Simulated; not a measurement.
# YAl2N3: a trial structure relaxed, part 3 of 4

Where does this trial cell of YAl2N3 go when cell and atoms are let free?

DFT PBE, scalar-relativistic, plane waves, PAW. Earlier steps stand in the parts before.

### Step 4. Relaxation on the finer mesh

The end of the coarse run is made exact in the group found at a tolerance of 0.06 Å and reduced to its primitive cell.

input.yaml

```yaml
crystal:
  lattice:
    - [3.3394228095, 0.0, 0.0]
    - [-1.6697114048, 2.892024987, 0.0]
    - [0.0, 0.0, 16.2334147081]
  atoms:
    - { symbol: "Y", position: [0.3333333333, 0.6666666667, 0.3322247153] }
    - { symbol: "Y", position: [0.6666666667, 0.3333333333, 0.8322247153] }
    - { symbol: Al, position: [0.3333333333, 0.6666666667, 0.0115727859] }
    - { symbol: Al, position: [0.3333333333, 0.6666666667, 0.6592493334] }
    - { symbol: Al, position: [0.6666666667, 0.3333333333, 0.1592493334] }
    - { symbol: Al, position: [0.6666666667, 0.3333333333, 0.5115727859] }
    - { symbol: "N", position: [0.3333333333, 0.6666666667, 0.1286778718] }
    - { symbol: "N", position: [0.3333333333, 0.6666666667, 0.4777314971] }
    - { symbol: "N", position: [0.3333333333, 0.6666666667, 0.7755437865] }
    - { symbol: "N", position: [0.6666666667, 0.3333333333, 0.2755437865] }
    - { symbol: "N", position: [0.6666666667, 0.3333333333, 0.6286778718] }
    - { symbol: "N", position: [0.6666666667, 0.3333333333, 0.9777314971] }
basis:
  ecutwfc: 420
kpoints:
  mp_grid: { grid: [12, 12, 2] }
hamiltonian:
  xc: pbe
scf:
  occupations: { method: gaussian, width: 0.02 }
output:
  forces: true
  stress: true
  eigenvalues: true
relax:
  adjacent_minimum: "off"
  f_tol: 0.01
  max_steps: 80
  cell: { stress_tol: 0.05 }
```

Launch:

```sh
> dft run input.yaml --threads 1 --pin off --max-ram 2560MiB --backend cpu --events-out ev --progress --plain --runs-dir out
```

Log:

```text
Warning: RAYON_NUM_THREADS=1 ignored (pool sized by the plan → 1); use --threads N
Engine: dft, x86_64-unknown-linux-gnu
Pseudopotentials: kind: paw
Pseudopotential: Y, paw, valence charge 11, recommended cutoff 420 eV (normal), Y.paw
Pseudopotential: Al, paw, valence charge 3, recommended cutoff 420 eV (normal), Al.paw
Pseudopotential: N, paw, valence charge 5, recommended cutoff 420 eV (normal), N.paw
Functional definition: PBE
  parameter kappa = 0.804
  parameter beta = 0.06672455060314922
  exchange = pbe_x(kappa = kappa, mu = beta*pi^2/3)
  correlation = pbe_c(beta = beta)
Crystal: 12 atoms, lattice volume = 156.777 Å³
Basis set: ecut = 420 eV, 3103 PW (Γ), exchange–correlation on 48×48×240 points (8 copies of the dense FFT grid, shifted against one another)
Bands: 44, of which v1, the nominal top of the filled ones, is band 32 counted from 1 (31 counted from 0)
Symmetry: 12 space group operations
Space group: P63mc (ITA 186), of the structure as read, at distance tolerance 5.4e-5 Å
k-points: 38 of 288
Non-local potential: Y, projectors of the file, l = 0: 3, l = 1: 2, l = 2: 2, l = 3: 1
Non-local potential: Al, projectors of the file, l = 0: 2, l = 1: 2, l = 2: 1
Non-local potential: N, projectors of the file, l = 0: 2, l = 1: 2, l = 2: 1
PAW form: soft (Blöchl's): semilocal exchange-correlation on the pseudo side does not see the compensation charge
PAW one-centre angular grid: Y, 590 points (default); XC on 64 Gauss nodes
PAW one-centre angular grid: Al, 110 points (default); XC on 64 Gauss nodes
PAW one-centre angular grid: N, 110 points (default); XC on 64 Gauss nodes
Initial density: superposition of atomic densities (neutral atoms: chi_scale 0, normalization atom), corrected by the library's trained network
Initial wavefunctions: pseudopotential atomic-orbital guess
Functional: x = pbe(κ = 0.804, μ = 0.2195149727645171), c = pbe(β = 0.06672455060314922)
SCF iter   1: F=—  HF=-12165.716723 eV  |F-HF|=—  |Δ(HF+E_count)|=         —  Δρ=3.03e-3  dr2=3.44e-2  ethr=1.77e-3  ⟨swp⟩=6.2  Hψ=7161  notcnv=0  defer=19
preconditioner: auto → Resta (q_TF=auto, 2.350 Å⁻¹)  ε∞=3.9  [insulator: Δε(μ)=2.133 eV  Ē_g=13.423 eV  σ=0.020 eV  W_gap=1.00  n_scr=42 (ndim 8)  ℏωp=23.0 eV  f_vac=0.000  D(μ)=0.00/eV (n_scr^D=0)  ε∞_Penn≈3.9]
SCF iter   2: F=—  HF=-12165.712757 eV  |F-HF|=—  |Δ(HF+E_count)|=   3.97e-3  Δρ=1.42e-3  dr2=1.05e-2  ethr=5.38e-5  ⟨swp⟩=2.0  Hψ=2154  notcnv=0  defer=278
SCF iter   3: F=—  HF=-12165.710901 eV  |F-HF|=—  |Δ(HF+E_count)|=   1.86e-3  Δρ=3.66e-4  dr2=5.32e-4  ethr=1.64e-5  ⟨swp⟩=2.1  Hψ=2160  notcnv=0  defer=278
SCF iter   4: F=—  HF=-12165.710814 eV  |F-HF|=—  |Δ(HF+E_count)|=   8.71e-5  Δρ=1.37e-4  dr2=4.04e-5  ethr=8.31e-7  ⟨swp⟩=2.4  Hψ=2144  notcnv=0  defer=278
SCF iter   5: F=—  HF=-12165.710819 eV  |F-HF|=—  |Δ(HF+E_count)|=   4.80e-6  Δρ=3.26e-5  dr2=1.54e-6  ethr=6.31e-8  ⟨swp⟩=2.0  Hψ=2140  notcnv=0  defer=278
SCF iter   6: F=—  HF=-12165.710819 eV  |F-HF|=—  |Δ(HF+E_count)|=   1.32e-7  Δρ=1.10e-5  dr2=1.89e-7  ethr=2.41e-9  ⟨swp⟩=2.0  Hψ=2402  notcnv=0  defer=278
SCF iter   7: F=-12165.710819 eV  HF=-12165.710819 eV  |F-HF|=2.49e-10  |Δ(HF+E_count)|=   4.62e-8  Δρ=2.60e-6  dr2=1.09e-8  ethr=1.56e-10  ⟨swp⟩=10.5  Hψ=7272  notcnv=0
SCF 1 converged in 7 iterations: F = -12165.710819 eV  dr2 = 1.09e-8
relax step   1: F+E_penalty+E_count = -12165.71081901 eV  Δ(F+E_penalty+E_count) = +0.000e0 eV  max|allowed force component| = 1.295e-2 eV/Å  Δτ_max = 0.0000 Å  P = -0.230 GPa  Ω = 156.777 Å³  (7 SCF iters, dr2 threshold 1.00e-7 eV, accepted)
Crystal: 12 atoms, lattice volume = 156.543 Å³
Initial density: handed on by an earlier stage of this run
Initial wavefunctions: those handed on with the density
iter 1 solved again at ethr=6.26e-7 eV; its pass at ethr=3.10e-3 eV (dr2=4.01e-4 eV) is discarded
SCF iter   1: F=—  HF=-12165.711591 eV  |F-HF|=—  |Δ(HF+E_count)|=         —  Δρ=3.14e-4  dr2=4.17e-4  ethr=6.26e-7  ⟨swp⟩=2.0  Hψ=4971  notcnv=0
preconditioner: auto → Resta (q_TF=auto, 2.350 Å⁻¹)  ε∞=3.9  [insulator: Δε(μ)=2.242 eV  Ē_g=13.429 eV  σ=0.020 eV  W_gap=1.00  n_scr=42 (ndim 8)  ℏωp=23.0 eV  f_vac=0.000  D(μ)=0.00/eV (n_scr^D=0)  ε∞_Penn≈3.9]
SCF iter   2: F=—  HF=-12165.711502 eV  |F-HF|=—  |Δ(HF+E_count)|=   8.97e-5  Δρ=1.37e-4  dr2=7.69e-5  ethr=6.26e-7  ⟨swp⟩=2.0  Hψ=2358  notcnv=0
SCF iter   3: F=—  HF=-12165.711506 eV  |F-HF|=—  |Δ(HF+E_count)|=   4.47e-6  Δρ=3.18e-5  dr2=3.16e-6  ethr=1.20e-7  ⟨swp⟩=2.0  Hψ=2228  notcnv=0
SCF iter   4: F=—  HF=-12165.711506 eV  |F-HF|=—  |Δ(HF+E_count)|=   2.56e-7  Δρ=1.05e-5  dr2=2.69e-7  ethr=4.93e-9  ⟨swp⟩=2.5  Hψ=2483  notcnv=0
iter 5 did not close the SCF: its close was put off for the readings that it lacked (scf_convergence_deferred on its scf_iter line)
SCF iter   5: F=-12165.711506 eV  HF=-12165.711506 eV  |F-HF|=5.29e-9  |Δ(HF+E_count)|=   8.19e-9  Δρ=2.71e-6  dr2=1.49e-8  ethr=4.21e-10  ⟨swp⟩=2.0  Hψ=2379  notcnv=0
SCF iter   6: F=-12165.711506 eV  HF=-12165.711506 eV  |F-HF|=9.64e-11  |Δ(HF+E_count)|=   1.85e-9  Δρ=7.36e-7  dr2=8.26e-10  ethr=2.33e-11  ⟨swp⟩=4.6  Hψ=6008  notcnv=0
SCF 2 converged in 6 iterations: F = -12165.711506 eV  dr2 = 8.26e-10
relax step   2: F+E_penalty+E_count = -12165.71150590 eV  Δ(F+E_penalty+E_count) = -6.869e-4 eV  max|allowed force component| = 1.369e-2 eV/Å  Δτ_max = 0.0017 Å  P = -0.012 GPa  Ω = 156.543 Å³  energy of the carried Pulay correction = +5.370e-4 eV  (6 SCF iters, dr2 threshold 1.53e-7 eV, accepted)
Crystal: 12 atoms, lattice volume = 156.542 Å³
iter 1 solved again at ethr=6.83e-8 eV; its pass at ethr=3.10e-3 eV (dr2=4.37e-5 eV) is discarded
SCF iter   1: F=—  HF=-12165.711558 eV  |F-HF|=—  |Δ(HF+E_count)|=         —  Δρ=1.17e-4  dr2=4.49e-5  ethr=6.83e-8  ⟨swp⟩=2.0  Hψ=6460  notcnv=0
preconditioner: auto → Resta (q_TF=auto, 2.350 Å⁻¹)  ε∞=3.9  [insulator: Δε(μ)=2.245 eV  Ē_g=13.430 eV  σ=0.020 eV  W_gap=1.00  n_scr=42 (ndim 8)  ℏωp=23.0 eV  f_vac=0.000  D(μ)=0.00/eV (n_scr^D=0)  ε∞_Penn≈3.9]
SCF iter   2: F=—  HF=-12165.711671 eV  |F-HF|=—  |Δ(HF+E_count)|=   1.13e-4  Δρ=5.28e-5  dr2=8.35e-6  ethr=6.83e-8  ⟨swp⟩=2.7  Hψ=2334  notcnv=0
SCF iter   3: F=—  HF=-12165.711567 eV  |F-HF|=—  |Δ(HF+E_count)|=   1.04e-4  Δρ=1.27e-5  dr2=5.88e-7  ethr=1.30e-8  ⟨swp⟩=2.4  Hψ=2268  notcnv=0
SCF iter   4: F=—  HF=-12165.711567 eV  |F-HF|=—  |Δ(HF+E_count)|=   1.37e-7  Δρ=2.81e-6  dr2=3.29e-8  ethr=9.18e-10  ⟨swp⟩=2.3  Hψ=2355  notcnv=0
iter 5 did not close the SCF: its close was put off for the readings that it lacked (scf_convergence_deferred on its scf_iter line)
SCF iter   5: F=-12165.711567 eV  HF=-12165.711567 eV  |F-HF|=2.73e-10  |Δ(HF+E_count)|=   3.71e-9  Δρ=8.76e-7  dr2=1.21e-9  ethr=5.14e-11  ⟨swp⟩=2.0  Hψ=2311  notcnv=0
SCF iter   6: F=-12165.711567 eV  HF=-12165.711567 eV  |F-HF|=5.46e-11  |Δ(HF+E_count)|=  2.44e-10  Δρ=3.17e-7  dr2=1.48e-10  ethr=1.89e-12  ⟨swp⟩=3.6  Hψ=5386  notcnv=0
SCF 3 converged in 6 iterations: F = -12165.711567 eV  dr2 = 1.48e-10
relax step   3: F+E_penalty+E_count = -12165.71156722 eV  Δ(F+E_penalty+E_count) = -6.131e-5 eV  max|allowed force component| = 5.867e-3 eV/Å  Δτ_max = 0.0010 Å  P = -0.011 GPa  Ω = 156.542 Å³  energy of the carried Pulay correction = +5.381e-4 eV  (6 SCF iters, dr2 threshold 1.51e-8 eV, accepted)
Initial wavefunctions: pseudopotential atomic-orbital guess (no wavefunctions were taken with the density)
iter 1 solved again at ethr=1.37e-7 eV; its pass at ethr=3.10e-3 eV (dr2=8.75e-5 eV) is discarded
SCF iter   1: F=—  HF=-12165.711017 eV  |F-HF|=—  |Δ(HF+E_count)|=         —  Δρ=1.00e-5  dr2=5.81e-8  ethr=1.37e-7  ⟨swp⟩=3.3  Hψ=11850  notcnv=0
preconditioner: auto → Resta (q_TF=auto, 2.350 Å⁻¹)  ε∞=3.9  [insulator: Δε(μ)=2.245 eV  Ē_g=13.429 eV  σ=0.020 eV  W_gap=1.00  n_scr=42 (ndim 8)  ℏωp=23.0 eV  f_vac=0.000  D(μ)=0.00/eV (n_scr^D=0)  ε∞_Penn≈3.9]
SCF iter   2: F=—  HF=-12165.711035 eV  |F-HF|=—  |Δ(HF+E_count)|=   1.74e-5  Δρ=4.41e-6  dr2=1.28e-8  ethr=9.08e-11  ⟨swp⟩=3.1  Hψ=3526  notcnv=0
SCF iter   3: F=—  HF=-12165.711035 eV  |F-HF|=—  |Δ(HF+E_count)|=   6.96e-9  Δρ=2.86e-6  dr2=4.72e-9  ethr=2.00e-11  ⟨swp⟩=1.0  Hψ=1672  notcnv=0
iter 4 did not close the SCF: its close was put off for the readings that it lacked (scf_convergence_deferred on its scf_iter line)
SCF iter   4: F=-12165.711035 eV  HF=-12165.711035 eV  |F-HF|=2.18e-11  |Δ(HF+E_count)|=   5.65e-9  Δρ=1.54e-7  dr2=3.91e-11  ethr=7.38e-12  ⟨swp⟩=2.1  Hψ=2419  notcnv=0
iter 5 did not close the SCF: its close was put off for the readings that it lacked (scf_convergence_deferred on its scf_iter line)
SCF iter   5: F=-12165.711035 eV  HF=-12165.711035 eV  |F-HF|=5.46e-12  |Δ(HF+E_count)|=  1.46e-11  Δρ=4.98e-8  dr2=3.49e-12  ethr=1.00e-12  ⟨swp⟩=1.0  Hψ=1672  notcnv=0
iter 6 did not close the SCF: its close was put off for the readings that it lacked (scf_convergence_deferred on its scf_iter line)
SCF iter   6: F=-12165.711035 eV  HF=-12165.711035 eV  |F-HF|=0.00e0  |Δ(HF+E_count)|=  5.46e-12  Δρ=1.65e-8  dr2=3.47e-13  ethr=1.00e-12  ⟨swp⟩=1.0  Hψ=1672  notcnv=0
iter 7 did not close the SCF: its close was put off for the readings that it lacked (scf_convergence_deferred on its scf_iter line)
SCF iter   7: F=-12165.711035 eV  HF=-12165.711035 eV  |F-HF|=0.00e0  |Δ(HF+E_count)|=  1.82e-12  Δρ=4.25e-9  dr2=2.98e-14  ethr=1.00e-12  ⟨swp⟩=1.0  Hψ=1672  notcnv=0
SCF iter   8: F=-12165.711035 eV  HF=-12165.711035 eV  |F-HF|=1.82e-12  |Δ(HF+E_count)|=  3.64e-12  Δρ=1.30e-9  dr2=3.53e-15  ethr=1.00e-12  ⟨swp⟩=1.0  Hψ=3511  notcnv=0
SCF 4 converged in 8 iterations: F = -12165.711035 eV  dr2 = 3.53e-15
relax step   4: F+E_penalty+E_count = -12165.71103479 eV  Δ(F+E_penalty+E_count) = +5.324e-4 eV  max|allowed force component| = 5.855e-3 eV/Å  Δτ_max = 0.0000 Å  P = -0.017 GPa  Ω = 156.542 Å³  stress off target by 3.56e-2 GPa  SCF on the basis re-selected at this cell (its energy is not comparable with the rows above)  (8 SCF iters)
basis re-selected at this cell: Δ(F+E_penalty+E_count) = +5.324e-4 eV, ΔP = -0.006 GPa vs the last step (what re-selecting the basis moved, of the pressure what is left beyond the Pulay correction that the steps carried, after the strain that the cell walked since its last selection, with what the two solves' SCF thresholds leave and, on support functions, any second-order correction that the steps lacked; it is no measure of the basis error at this ecutwfc). This SCF's stress stands 3.56e-2 GPa from its target on what of the cell is left free (relax.cell.stress_tol is 5.00e-2 GPa) and its largest allowed force component is 5.85e-3 eV/Å (relax.f_tol is 1.00e-2 eV/Å): within both
SCF converged after 8 iterations
Free energy (F): -12165.711035 eV
Harris-Foulkes:  -12165.711035 eV  (|F-HF|=1.82e-12)
Internal energy: -12165.711035 eV  (E = F + TS)
E sigma→0 (E₀):  -12165.711035 eV
Fermi energy:    9.048968 eV
--- Per-component energies (eV) ---
  E_band       = -125.261369
  E_kinetic    = 1508.299897
  E_local      = -2901.084102  (includes V_loc(G=0)·N_el)
  E_nonlocal   = 411.329659
  E_hartree    = 1038.746677
  E_xc         = -876.171416
  E_vxc        = -985.570985  (∫ρ·V_xc dr)
  E_paw        = -8283.666373  (= ΣΔE_a)
  E_vpaw       = -235.729767  (= ΣTr[D̂ρ^β])
  E_aug_tail   = 0.000574  (compensation charges beyond the density's cutoff)
  E_ewald      = -3063.165950
  E_smearing   = -0.000000  (= −TS)
  E_closure    = 0.000000  (closes the sum)
  Σ components = -12165.711035   (vs F -12165.711035, Δ=0.00e0)
--- Forces (eV/Å), atoms counted from 1 ---
  atom   1  Y      0.00000000    -0.00000000    -0.00055249
  atom   2  Y     -0.00000000     0.00000000    -0.00055249
  atom   3  Al     0.00000000    -0.00000000    -0.00568296
  atom   4  Al    -0.00000000    -0.00000000     0.00045570
  atom   5  Al     0.00000000     0.00000000     0.00045570
  atom   6  Al     0.00000000     0.00000000    -0.00568296
  atom   7  N      0.00000000     0.00000000     0.00198589
  atom   8  N     -0.00000000    -0.00000000     0.00585562
  atom   9  N      0.00000000    -0.00000000    -0.00205658
  atom  10  N      0.00000000     0.00000000    -0.00205658
  atom  11  N     -0.00000000    -0.00000000     0.00198589
  atom  12  N      0.00000000     0.00000000     0.00585562
  max |Σ_I F_I| component: 1.03e-5 eV/Å
--- Stress (GPa, compression-positive) ---
       -0.035632      -0.000000       0.000000
       -0.000000      -0.035632       0.000000
        0.000000       0.000000       0.020690
  P = ⅓ Tr σ = -0.0169 GPa (-0.169 kbar)
--- Band table (eV; the first three rows and the last of 38) ---
  k-point 0: bands = ["-32.0743", "-32.0743", "-12.4856", "-12.4845", "-11.8576", "-11.8576", "-11.8576", "-11.8576", "-6.3543", "-6.2124", "-5.2997", "-4.9711", "-4.0464", "-3.8505", "3.2850", "3.3227", "5.0200", "5.1447", "6.3179", "6.3179", "6.3521", "6.3521", "6.8046", "6.8046", "6.8656", "6.8746", "6.8746", "7.2599", "7.2599", "7.2931", "7.2931", "7.3112", "10.1714", "10.9883", "11.9182", "12.8213", "13.6634", "13.6634", "13.6665", "13.6673", "13.6673", "13.8171", "15.8021", "15.8751"]
  k-point 1: bands = ["-32.0743", "-32.0743", "-12.4850", "-12.4850", "-11.8576", "-11.8576", "-11.8576", "-11.8576", "-6.2906", "-6.2906", "-5.1388", "-5.1388", "-3.9380", "-3.9380", "3.3037", "3.3037", "5.0770", "5.0770", "6.3341", "6.3341", "6.3341", "6.3341", "6.8393", "6.8393", "6.8393", "6.8393", "7.0828", "7.0828", "7.2776", "7.2776", "7.2776", "7.2776", "10.5250", "10.5250", "12.3887", "12.3887", "13.6654", "13.6654", "13.6654", "13.6654", "13.8084", "13.8084", "15.7674", "15.7674"]
  k-point 2: bands = ["-32.0653", "-32.0653", "-12.4754", "-12.4743", "-11.9493", "-11.9493", "-11.8755", "-11.8755", "-6.2840", "-6.1487", "-5.2365", "-4.9273", "-3.9915", "-3.8112", "3.3515", "3.4102", "4.9749", "5.1219", "6.0542", "6.2213", "6.3330", "6.3667", "6.3929", "6.5720", "6.7261", "6.8415", "6.8751", "7.0219", "7.2269", "7.2506", "7.2803", "7.4134", "10.5982", "11.1701", "12.2384", "12.9637", "13.2067", "13.2438", "13.6260", "13.6377", "13.9751", "14.1762", "15.3807", "15.4537"]
  k-point 37: bands = ["-31.9197", "-31.9197", "-12.9902", "-12.9902", "-12.5637", "-12.5637", "-12.1202", "-12.1202", "-4.7227", "-4.7227", "-4.3039", "-4.3039", "-3.5271", "-3.5271", "3.5311", "3.5311", "3.6256", "3.6256", "3.7021", "3.7021", "4.8435", "4.8435", "5.6705", "5.6705", "6.1607", "6.1607", "6.4375", "6.4375", "7.1545", "7.1545", "7.9263", "7.9263", "10.7946", "10.7946", "11.7304", "11.7304", "14.0406", "14.0406", "14.4304", "14.4304", "15.1513", "15.1513", "15.5489", "15.5489"]
--- Relaxed structure (3 steps of the walk, 3 accepted, 1 SCFs on fresh bases) ---
  F+E_penalty+E_count = -12165.71103479 eV   max|allowed force component| = 5.855e-3 eV/Å   (the final SCF, on the basis selected at the relaxed cell)
  cell:  # Å, volume = 156.5425 Å³
    - [3.3373754389799317, 2.8849846882187035e-11, 3.0155865251678087e-19]
    - [-1.6686877195149505, 2.890251912108439, -1.1577309917952764e-19]
    - [1.4659199940757344e-18, 1.9649574402980105e-19, 16.228990105425787]
  atoms:
    - { symbol: Y, position: [0.33333333333333326, 0.6666666666666665, 0.33230162897005244] }
    - { symbol: Y, position: [0.6666666666666665, 0.33333333333333326, 0.8323016289700521] }
    - { symbol: Al, position: [0.33333333333333326, 0.6666666666666665, 0.011533065014285965] }
    - { symbol: Al, position: [0.33333333333333326, 0.6666666666666665, 0.6592700746451966] }
    - { symbol: Al, position: [0.6666666666666665, 0.33333333333333326, 0.15927007464519657] }
    - { symbol: Al, position: [0.6666666666666665, 0.33333333333333326, 0.5115330650142859] }
    - { symbol: N, position: [0.33333333333333326, 0.6666666666666665, 0.12866512731756138] }
    - { symbol: N, position: [0.33333333333333326, 0.6666666666666665, 0.4776616922334844] }
    - { symbol: N, position: [0.33333333333333326, 0.6666666666666665, 0.7755684018194188] }
    - { symbol: N, position: [0.6666666666666665, 0.33333333333333326, 0.2755684018194188] }
    - { symbol: N, position: [0.6666666666666665, 0.33333333333333326, 0.6286651273175612] }
    - { symbol: N, position: [0.6666666666666665, 0.33333333333333326, 0.9776616922334843] }
```

Wall time 73 s (1 thread of AMD EPYC 7R43 (Zen 3), shared host); peak memory 0.57 GiB.

Relaxation path:

| step | energy from step 1 (eV/cell) | largest force component (eV/Å) | pressure (GPa) | volume (Å³) |
| --- | --- | --- | --- | --- |
| 1 | 0.0000 | 0.0129 | -0.23 | 156.78 |
| 2 | -0.0007 | 0.0137 | -0.01 | 156.54 |
| 3 | -0.0007 | 0.0059 | -0.01 | 156.54 |
| 4 | -0.0002 | 0.0059 | -0.02 | 156.54 |

Step 1 is the start. Step 4 repeats the geometry before it on a plane-wave basis chosen anew for that cell, so its energy need not be comparable with the rows above.

|  | before | after | change |
| --- | --- | --- | --- |
| a (Å) | 3.339 | 3.337 | -0.1 % |
| b (Å) | 3.339 | 3.337 | -0.1 % |
| c (Å) | 16.233 | 16.229 | 0.0 % |
| volume (Å³/atom) | 13.06 | 13.05 | -0.1 % |
| shortest distance (Å) | 1.888 | 1.887 | 0.0 % |
| space group (0.01 Å) | P6_3mc | P6_3mc | same |

Forces and stress were held to the start's 12 operations: a distortion of lower symmetry was not tested.

[end of part 3 of 4]
